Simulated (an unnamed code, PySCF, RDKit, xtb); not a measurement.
# C4H9FOSi2: which of the isomers drawn lies lowest?, part 2 of 2

Which of a sample of isomers of C4H9FOSi2 is the most stable in the gas at 298.15 K, and what are its properties? The sample is small against all isomers, and the most stable one of this formula need not be in it.

xtb, the unnamed code and PySCF; isolated molecules.

### 11 c917a at CCSD(T)/def2-SVP

input.yaml

```yaml
crystal:
  periodic: [false, false, false]
  atoms:
    - {symbol: C, position_ang: [-1.113696, 1.123814, -2.397208]}
    - {symbol: C, position_ang: [-0.181670, 0.286834, -1.540908]}
    - {symbol: C, position_ang: [0.963122, 0.030485, 1.699762]}
    - {symbol: C, position_ang: [0.371413, -0.442227, 2.663114]}
    - {symbol: F, position_ang: [2.945879, -0.305892, -0.214699]}
    - {symbol: O, position_ang: [0.800427, 1.130696, -0.945922]}
    - {symbol: Si, position_ang: [1.841815, 0.781402, 0.274709]}
    - {symbol: Si, position_ang: [-0.507884, -1.158104, 4.115832]}
    - {symbol: H, position_ang: [-0.549795, 1.648801, -3.183944]}
    - {symbol: H, position_ang: [-1.631979, 1.878171, -1.784762]}
    - {symbol: H, position_ang: [-1.870805, 0.484173, -2.878251]}
    - {symbol: H, position_ang: [-0.750726, -0.242766, -0.754134]}
    - {symbol: H, position_ang: [0.321749, -0.481216, -2.155863]}
    - {symbol: H, position_ang: [2.537611, 2.027869, 0.635887]}
    - {symbol: H, position_ang: [-1.047767, -0.054185, 4.956361]}
    - {symbol: H, position_ang: [0.445165, -1.977642, 4.913154]}
    - {symbol: H, position_ang: [-1.627513, -2.015010, 3.637199]}
basis:
  gaussian:
    orbitals: def2-SVP
correlation:
  method: ccsd_t
  frozen_orbitals: {F: 1, Si: 5, H: 0, C: 1, O: 1}
total_charge: 0
```

Started as:

```
$ dft run input.yaml --threads 2 --pin off --max-ram 5220MiB --events-out events.jsonl --progress --plain --runs-dir runs
```

Output, cut to the lines that bear on the results:

```text
Warning: RAYON_NUM_THREADS=2 ignored (pool sized by the plan → 2); use --threads N
Functional definition: HF
  name "HF"
[...]
1636 factors; integrals over basis functions are off by at most 1.2e-3 eV
[...]
mean field -24721.85917699 eV, -908.5115676763 hartree, gradient 1.3e-6 eV, S^2 0.000000; 0 other end points of the search recorded, 0 dependent functions left out
16 core orbitals not correlated: weight in the atoms' cores, before any rotation towards them, 1.000 or more for the frozen orbitals, at most 0.000 for the correlated occupied ones
reference -24721.85917699 eV, -908.5115676763 hartree; 23, 23 occupied and 126, 126 virtual orbitals, 1636 factors
second order -29.61212068 eV of doubles, -0.00000000 eV of singles
cycle   1  -30.46112281 eV  change   -8.5e-1 eV  update   1.4e-1
[...]
cycle   9  -31.55370000 eV  change   -3.0e-5 eV  update   2.9e-5
perturbative correction -0.94677077 eV, -0.0347931842 hartree
Total energy: -24754.35964776 eV, -909.7059379475 hartree
```

Run time: 78 s. Hardware: 2 threads of Intel Xeon at 2.70GHz, shared host; peak memory 1.8 GiB.

### 12 Free energies and the winner

Energies in kcal/mol from c696a; G adds the thermal terms to the CCSD(T)/def2-SVP + MP2/def2-TZVPP - MP2/def2-SVP energy. The columns left of the relaxed level are at the tight-binding geometries.

```tsv
label	SMILES	spin	GFN2-xTB	HF/STO-3G	r2SCAN-D4/def2-SVP	B3LYP/def2-SVP	HF/def2-SVP	MP2/def2-SVP	CCSD(T)/def2-SVP + MP2/def2-TZVPP - MP2/def2-SVP	G	share at equilibrium	T1
c696a	F/C=C/[Si@@H]1CC[SiH2]O1	singlet	0.0	0.0	0.0	0.0	0.0	0.0	0.0	0.0	96.0 %	0.012
c917a	CCO[Si@H](F)C#C[SiH3]	singlet	6.4	34.5	14.7	8.8	3.1	5.9	7.5	1.9	4.0 %	0.012
c937c	C=C[C@@]1(F)C[SiH2]O[SiH2]1	singlet	-6.3	20.2	14.0	13.3	13.3	12.0	12.8	11.8	< 0.1 %	0.012
```

Lowest found: c696a, `F/C=C/[Si@@H]1CC[SiH2]O1`, a singlet. Some bond lengths: C1–C2 1.334 Å, C3–C4 1.558 Å, C1–F5 1.337 Å, C2–Si7 1.860 Å, C3–Si7 1.907 Å, O6–Si7 1.689 Å, C4–Si8 1.906 Å, O6–Si8 1.688 Å, C1–H9 1.095 Å, C2–H10 1.097 Å, Si7–H11 1.493 Å, C3–H12 1.103 Å, C3–H13 1.104 Å, C4–H14 1.105 Å, C4–H15 1.103 Å, Si8–H16 1.490 Å. Some angles: C1–C2–Si7 121.7°, C2–C1–F5 123.0°, C3–C4–Si8 107.1°, C4–C3–Si7 107.1°, C2–Si7–C3 115.6°, C2–Si7–O6 109.1°, C3–Si7–O6 99.7°, Si7–O6–Si8 116.2°, C4–Si8–O6 100.0°, C1–C2–H10 117.2°.

```xyz
17

C    -2.3527   -1.1399    0.6447
C    -1.6731    0.0019    0.7667
C     0.4654    1.1939   -1.2746
C     1.6397    0.5141   -2.0402
F    -3.6374   -1.2649    0.9947
O     0.6436   -1.3703   -0.2930
Si    0.1149    0.1318    0.2697
Si    1.4779   -1.3640   -1.7598
H    -1.9408   -2.0783    0.2581
H    -2.2093    0.8628    1.1853
H     0.9345    0.5656    1.4397
H     0.6808    2.2508   -1.0452
H    -0.4470    1.1878   -1.8969
H     2.6066    0.8342   -1.6129
H     1.6616    0.8003   -3.1049
H     2.7850   -2.0656   -1.6240
H     0.6693   -2.0551   -2.8071
```

### 13 Density, orbitals and dipole (PBE0/def2-SVPD)

input.yaml

```yaml
basis:
  gaussian:
    orbitals: def2-SVPD
crystal:
  periodic: [false, false, false]
  atoms:
    - {symbol: C, position_ang: [-2.352713, -1.139898, 0.644677]}
    - {symbol: C, position_ang: [-1.673079, 0.001853, 0.766691]}
    - {symbol: C, position_ang: [0.465386, 1.193880, -1.274628]}
    - {symbol: C, position_ang: [1.639690, 0.514095, -2.040186]}
    - {symbol: F, position_ang: [-3.637377, -1.264927, 0.994719]}
    - {symbol: O, position_ang: [0.643644, -1.370275, -0.292969]}
    - {symbol: Si, position_ang: [0.114883, 0.131846, 0.269697]}
    - {symbol: Si, position_ang: [1.477897, -1.364028, -1.759824]}
    - {symbol: H, position_ang: [-1.940802, -2.078256, 0.258136]}
    - {symbol: H, position_ang: [-2.209282, 0.862849, 1.185287]}
    - {symbol: H, position_ang: [0.934493, 0.565631, 1.439665]}
    - {symbol: H, position_ang: [0.680845, 2.250754, -1.045218]}
    - {symbol: H, position_ang: [-0.446978, 1.187807, -1.896853]}
    - {symbol: H, position_ang: [2.606624, 0.834192, -1.612929]}
    - {symbol: H, position_ang: [1.661576, 0.800333, -3.104869]}
    - {symbol: H, position_ang: [2.785034, -2.065623, -1.624004]}
    - {symbol: H, position_ang: [0.669271, -2.055051, -2.807073]}
hamiltonian:
  xc: {name: PBE0}
output:
  forces: true
  orbitals: {seedname: orbitals}
```

Started as:

```
$ dft run input.yaml --threads 2 --pin off --max-ram 5220MiB --events-out events.jsonl --progress --plain --runs-dir runs
```

Output, cut to the lines that bear on the results:

```text
Warning: RAYON_NUM_THREADS=2 ignored (pool sized by the plan → 2); use --threads N
Functional definition: PBE0
  name "PBE0"
[...]
2112 factors; their error is unknown
[...]
mean field -24788.15154355 eV, -910.9477672128 hartree, gradient 3.7e-5 eV, S^2 0.000000; 0 other end points of the search recorded, 0 dependent functions left out
[...]
reference -24788.15159262 eV, -910.9477690161 hartree; 39, 39 occupied and 207, 207 virtual orbitals, 2112 factors
[...]
Atom 12 at    -0.446978     1.187807    -1.896853 Å, force     0.060530    -0.005784     0.032332 eV/Å
Atom 13 at     2.606624     0.834192    -1.612929 Å, force    -0.068526    -0.015282    -0.019289 eV/Å
Atom 14 at     1.661576     0.800333    -3.104869 Å, force    -0.025935    -0.024487     0.079754 eV/Å
Atom 15 at     2.785034    -2.065623    -1.624004 Å, force     0.020846    -0.015310     0.037515 eV/Å
Atom 16 at     0.669271    -2.055051    -2.807073 Å, force    -0.036983    -0.009647    -0.001807 eV/Å
Dipole moment:     0.228412     0.313800    -0.251860 e Å
```

Wall time 14 s (2 threads of Intel Xeon at 2.70GHz, shared host); peak memory 0.99 GiB.

### 14 Electronic excitations (TD-PBE0/def2-SVPD)

An in-house driver calls PySCF's response routines at TD-PBE0/def2-SVPD; it has no typed input.

Output:

```text
coarse grid: 15344 points
cycle   1  E = -910.6785064536  dE =  7.805e-01  |g| = 8.458e-01  |ddm| = 5.479e+00
cycle   2  E = -910.4253921805  dE =  2.531e-01  |g| = 1.397e+00  |ddm| = 2.902e+00
cycle   3  E = -910.8186872254  dE = -3.933e-01  |g| = 1.548e-01  |ddm| = 1.806e+00
cycle   4  E = -910.8231491205  dE = -4.462e-03  |g| = 6.235e-02  |ddm| = 3.018e-01
cycle   5  E = -910.8239489327  dE = -7.998e-04  |g| = 1.634e-02  |ddm| = 7.824e-02
cycle   6  E = -910.8240118126  dE = -6.288e-05  |g| = 4.989e-03  |ddm| = 3.204e-02
cycle   7  E = -910.8240175050  dE = -5.692e-06  |g| = 1.656e-03  |ddm| = 7.391e-03
final grid: 139848 points
cycle   8  E = -910.9478577284  dE = -2.508e-05  |g| = 8.896e-03  |ddm| = 1.014e-01
cycle   9  E = -910.9478350479  dE =  2.268e-05  |g| = 1.362e-02  |ddm| = 3.026e-02
cycle  10  E = -910.9478758911  dE = -4.084e-05  |g| = 1.290e-03  |ddm| = 1.881e-02
cycle  11  E = -910.9478762470  dE = -3.559e-07  |g| = 2.171e-04  |ddm| = 1.867e-03
cycle  12  E = -910.9478762555  dE = -8.486e-09  |g| = 9.887e-05  |ddm| = 3.973e-04
cycle  13  E = -910.9478762574  dE = -1.951e-09  |g| = 2.099e-05  |ddm| = 1.365e-04
cycle  14  E = -910.9478762575  dE = -8.686e-11  |g| = 9.692e-06  |ddm| = 4.081e-05
converged SCF energy = -910.9478762575

Static polarisability (au): isotropic 99.371, principal 82.792 100.252 115.069

Singlet excitations
state   eV       nm        f      main configurations
  1   6.6390    186.8   0.10096   H->L+1 0.49, H->L 0.38
  2   6.7018    185.0   0.13034   H->L 0.43, H->L+1 0.41, H-1->L 0.10
  3   7.0719    175.3   0.03034   H-2->L 0.44, H-1->L 0.30, H-3->L 0.09
  4   7.2029    172.1   0.00224   H-1->L+1 0.56, H->L+2 0.24, H->L+3 0.08
  5   7.2449    171.1   0.00727   H->L+2 0.61, H-1->L+1 0.20
  6   7.2975    169.9   0.02510   H->L+3 0.50, H-2->L+1 0.12, H-1->L 0.11
  7   7.3914    167.7   0.06055   H-1->L 0.30, H-2->L 0.29, H->L+3 0.16
  8   7.4617    166.2   0.01102   H-2->L+1 0.70, H->L+3 0.10

Triplet excitations (Tamm-Dancoff, eV): 4.2240 6.4908 6.6943
```

The roots found:

```tsv
excited state	energy (eV)	strength
1	6.639	0.1010
2	6.702	0.1303
3	7.072	0.0303
4	7.203	0.0022
5	7.245	0.0073
6	7.298	0.0251
7	7.391	0.0605
8	7.462	0.0110
```

### 15 NMR shieldings (GIAO PBE0/pcSseg-1)

An in-house driver calls PySCF's response routines at GIAO PBE0/pcSseg-1; it has no typed input.

Output:

```text
coarse grid: 15344 points
cycle   1  E = -911.0818247304  dE =  8.346e-01  |g| = 8.983e-01  |ddm| = 3.763e+00
cycle   2  E = -910.8363550198  dE =  2.455e-01  |g| = 1.437e+00  |ddm| = 1.853e+00
cycle   3  E = -911.2294336675  dE = -3.931e-01  |g| = 1.619e-01  |ddm| = 1.361e+00
cycle   4  E = -911.2341423944  dE = -4.709e-03  |g| = 5.991e-02  |ddm| = 1.702e-01
cycle   5  E = -911.2348175470  dE = -6.752e-04  |g| = 1.660e-02  |ddm| = 5.079e-02
cycle   6  E = -911.2348780286  dE = -6.048e-05  |g| = 5.104e-03  |ddm| = 1.711e-02
cycle   7  E = -911.2348836713  dE = -5.643e-06  |g| = 1.748e-03  |ddm| = 5.145e-03
final grid: 139848 points
cycle   8  E = -911.2982915619  dE = -2.352e-05  |g| = 9.837e-03  |ddm| = 2.068e-02
cycle   9  E = -911.2982654870  dE =  2.607e-05  |g| = 1.503e-02  |ddm| = 1.816e-02
cycle  10  E = -911.2983121824  dE = -4.670e-05  |g| = 1.380e-03  |ddm| = 1.139e-02
cycle  11  E = -911.2983125582  dE = -3.758e-07  |g| = 2.789e-04  |ddm| = 1.261e-03
cycle  12  E = -911.2983125716  dE = -1.347e-08  |g| = 1.051e-04  |ddm| = 2.845e-04
cycle  13  E = -911.2983125736  dE = -1.908e-09  |g| = 2.372e-05  |ddm| = 8.405e-05
cycle  14  E = -911.2983125736  dE = -9.163e-11  |g| = 1.022e-05  |ddm| = 2.264e-05
converged SCF energy = -911.2983125736

GIAO shielding tensors (ppm)
atom      isotropic    diamagn.    paramagn.     s11        s22        s33       span
  0 C       13.685     253.415    -239.731    -97.585     61.747     76.891    174.476
  1 C       79.694     264.171    -184.477    -17.654     96.335    160.401    178.056
  2 C      171.848     257.137     -85.289    162.780    173.841    178.924     16.144
  3 C      175.182     252.747     -77.564    159.324    175.306    190.917     31.593
  4 F      243.503     468.597    -225.094    108.735    243.451    378.324    269.589
  5 O      295.697     400.168    -104.471    223.823    323.920    339.348    115.526
  6 Si     342.373     881.324    -538.951    290.426    343.183    393.509    103.083
  7 Si     350.399     878.806    -528.407    296.241    334.591    420.366    124.125
  8 H       24.305      30.752      -6.447     20.080     23.513     29.322      9.243
  9 H       26.108      30.345      -4.237     24.285     26.229     27.811      3.526
 10 H       26.052      30.047      -3.995     22.988     23.493     31.677      8.689
 11 H       30.086      31.804      -1.719     24.962     27.949     37.347     12.385
 12 H       30.498      33.281      -2.783     25.825     28.613     37.055     11.230
 13 H       30.182      30.004       0.179     25.468     27.458     37.621     12.153
 14 H       30.135      28.293       1.843     25.121     27.320     37.965     12.844
 15 H       26.176      27.599      -1.423     22.908     23.872     31.747      8.840
 16 H       26.304      28.450      -2.146     22.721     24.218     31.973      9.252
```

Isotropic shieldings, averaged over atoms that the bond graph makes equivalent (absolute, not shifts):

```tsv
atoms	shielding (ppm)
C1	13.7
C2	79.7
C3	171.8
C4	175.2
F5	243.5
O6	295.7
Si7	342.4
Si8	350.4
H9	24.31
H10	26.11
H11	26.05
H12, H13	30.29
H14, H15	30.16
H16, H17	26.24
```

### 16 The cation at the same geometry (PBE0/def2-SVPD)

input.yaml, as its differences from that of step 13:

```diff
@@ -25,4 +25,5 @@
   xc: {name: PBE0}
-output:
-  forces: true
-  orbitals: {seedname: orbitals}
+magnetization:
+  spin_polarized: true
+  initial_magnetization: 1
+total_charge: 1
```

Started as:

```
$ dft run input.yaml --threads 2 --pin off --max-ram 5220MiB --events-out events.jsonl --progress --plain --runs-dir runs
```

Output, cut to the lines that bear on the results:

```text
Warning: RAYON_NUM_THREADS=2 ignored (pool sized by the plan → 2); use --threads N
Functional definition: PBE0
  name "PBE0"
[...]
2112 factors; their error is unknown
[...]
mean field -24778.71379304 eV, -910.6009362786 hartree, gradient 3.8e-5 eV, S^2 0.755113; 6 other end points of the search recorded, 0 dependent functions left out
reference -24778.71384225 eV, -910.6009380871 hartree; 39, 38 occupied and 207, 208 virtual orbitals, 2112 factors
Total energy: -24778.71384225 eV, -910.6009380871 hartree
```

Run time: 40 s. Hardware: 2 threads of Intel Xeon at 2.70GHz, shared host; peak memory 1.3 GiB.

Difference from the parent: 9.44 eV.

### 17 The anion at the same geometry (PBE0/def2-SVPD)

input.yaml

```yaml
basis:
  gaussian:
    orbitals: def2-SVPD
crystal:
  periodic: [false, false, false]
  atoms:
    - symbol: C
      position_ang: [-2.352713, -1.139898, 0.644677]
    - symbol: C
      position_ang: [-1.673079, 0.001853, 0.766691]
    - symbol: C
      position_ang: [0.465386, 1.193880, -1.274628]
    - symbol: C
      position_ang: [1.639690, 0.514095, -2.040186]
    - symbol: F
      position_ang: [-3.637377, -1.264927, 0.994719]
    - symbol: O
      position_ang: [0.643644, -1.370275, -0.292969]
    - symbol: Si
      position_ang: [0.114883, 0.131846, 0.269697]
    - symbol: Si
      position_ang: [1.477897, -1.364028, -1.759824]
    - symbol: H
      position_ang: [-1.940802, -2.078256, 0.258136]
    - symbol: H
      position_ang: [-2.209282, 0.862849, 1.185287]
    - symbol: H
      position_ang: [0.934493, 0.565631, 1.439665]
    - symbol: H
      position_ang: [0.680845, 2.250754, -1.045218]
    - symbol: H
      position_ang: [-0.446978, 1.187807, -1.896853]
    - symbol: H
      position_ang: [2.606624, 0.834192, -1.612929]
    - symbol: H
      position_ang: [1.661576, 0.800333, -3.104869]
    - symbol: H
      position_ang: [2.785034, -2.065623, -1.624004]
    - symbol: H
      position_ang: [0.669271, -2.055051, -2.807073]
total_charge: -1
magnetization:
  spin_polarized: true
  initial_magnetization: 1
hamiltonian:
  xc: pbe0
scf:
  lower_state_search: "off"
```

Started as:

```
$ dft run input.yaml --threads 2 --pin off --max-ram 5220MiB --events-out events.jsonl --progress --plain --runs-dir runs
```

Output, cut to the lines that bear on the results:

```text
Warning: RAYON_NUM_THREADS=2 ignored (pool sized by the plan → 2); use --threads N
Functional definition: PBE0
  name "PBE0"
[...]
2112 factors; their error is unknown
[...]
mean field -24786.89999813 eV, -910.9017737669 hartree, gradient 2.9e-6 eV, S^2 0.755423; 0 other end points of the search recorded, 0 dependent functions left out
reference -24786.90005742 eV, -910.9017759458 hartree; 40, 39 occupied and 206, 207 virtual orbitals, 2112 factors
Total energy: -24786.90005742 eV, -910.9017759458 hartree
Checks for a lower state left out: stability, starts, cluster_reference, orbital_swaps, neighbouring_geometries, increment
```

Run time: 98 s. Hardware: 2 threads of Intel Xeon at 2.70GHz, shared host; peak memory 1.9 GiB.

Parent less the species with the added electron: -1.25 eV. The extra electron isn't bound at this geometry, so the number measures the basis, not the molecule.

### 18 The triplet at the same geometry (PBE0/def2-SVPD)

input.yaml

```yaml
crystal:
  periodic: [false, false, false]
  atoms:
    - {symbol: C, position_ang: [-2.352713, -1.139898, 0.644677]}
    - {symbol: C, position_ang: [-1.673079, 0.001853, 0.766691]}
    - {symbol: C, position_ang: [0.465386, 1.193880, -1.274628]}
    - {symbol: C, position_ang: [1.639690, 0.514095, -2.040186]}
    - {symbol: F, position_ang: [-3.637377, -1.264927, 0.994719]}
    - {symbol: O, position_ang: [0.643644, -1.370275, -0.292969]}
    - {symbol: Si, position_ang: [0.114883, 0.131846, 0.269697]}
    - {symbol: Si, position_ang: [1.477897, -1.364028, -1.759824]}
    - {symbol: H, position_ang: [-1.940802, -2.078256, 0.258136]}
    - {symbol: H, position_ang: [-2.209282, 0.862849, 1.185287]}
    - {symbol: H, position_ang: [0.934493, 0.565631, 1.439665]}
    - {symbol: H, position_ang: [0.680845, 2.250754, -1.045218]}
    - {symbol: H, position_ang: [-0.446978, 1.187807, -1.896853]}
    - {symbol: H, position_ang: [2.606624, 0.834192, -1.612929]}
    - {symbol: H, position_ang: [1.661576, 0.800333, -3.104869]}
    - {symbol: H, position_ang: [2.785034, -2.065623, -1.624004]}
    - {symbol: H, position_ang: [0.669271, -2.055051, -2.807073]}
basis:
  gaussian: {orbitals: def2-SVPD}
magnetization: {spin_polarized: true, initial_magnetization: 2}
hamiltonian: {xc: pbe0}
```

Started as:

```
$ dft run input.yaml --threads 2 --pin off --max-ram 5220MiB --events-out events.jsonl --progress --plain --runs-dir runs
```

Output, cut to the lines that bear on the results:

```text
Warning: RAYON_NUM_THREADS=2 ignored (pool sized by the plan → 2); use --threads N
Functional definition: PBE0
  name "PBE0"
[...]
2112 factors; their error is unknown
[...]
mean field -24783.96813051 eV, -910.7940296191 hartree, gradient 2.7e-5 eV, S^2 2.008068; 0 other end points of the search recorded, 0 dependent functions left out
reference -24783.96818006 eV, -910.7940314401 hartree; 40, 38 occupied and 206, 208 virtual orbitals, 2112 factors
Total energy: -24783.96818006 eV, -910.7940314401 hartree
```

Wall time 20 s (2 threads of Intel Xeon at 2.70GHz, shared host); peak memory 1.2 GiB.

It lies 4.18 eV above the singlet.

### 19 Outcome

What follows sums up all 2 parts.

```
                                           quantity                                                                     value
                             lowest structure found                                         F/C=C/[Si@@H]1CC[SiH2]O1, singlet
                                      next finalist                  CCO[Si@H](F)C#C[SiH3], singlet, 1.9 kcal/mol higher in G
          share at equilibrium, among the finalists                                                                    96.0 %
                                             funnel  43 starts, 42 minima at GFN2-xTB, 10 screening runs, 3 relaxed, 3 ranked
                     dipole moment (PBE0/def2-SVPD)                                                                    2.22 D
                       HOMO energy (PBE0/def2-SVPD)                                                                  -7.66 eV
                       LUMO energy (PBE0/def2-SVPD)                                                                  -0.37 eV
                     HOMO–LUMO gap (PBE0/def2-SVPD)                                                                   7.29 eV
              lowest excitation (TD-PBE0/def2-SVPD)                                                       6.64 eV (f = 0.101)
       strongest of the states computed, same level                                                       6.70 eV (f = 0.130)
lowest triplet excitation, same level, Tamm-Dancoff                                                                   4.22 eV
                         vertical ionisation energy                                                                   9.44 eV
                         vertical electron affinity                        -1.25 eV (unbound: the value depends on the basis)
                      vertical triplet less singlet                                                                  +4.18 eV
```

In words: `F/C=C/[Si@@H]1CC[SiH2]O1` comes out lowest. The margin, 1.9 kcal/mol, is modest. HF/STO-3G, r2SCAN-D4/def2-SVP, B3LYP/def2-SVP, HF/def2-SVP and MP2/def2-SVP already put its bonding pattern lowest among the structures in one piece; GFN2-xTB favours the singlet C=C[C@@]1(F)C[SiH2]O[SiH2]1 (c937d, not a finalist). 6 minima inside the window were never screened. The search is not exhaustive (a finite list of starts, one conformer a finalist), so a lower isomer can't be ruled out. Only 14 drawn patterns were tried, so whole families of isomers are missing, and the result ranks this sample alone.
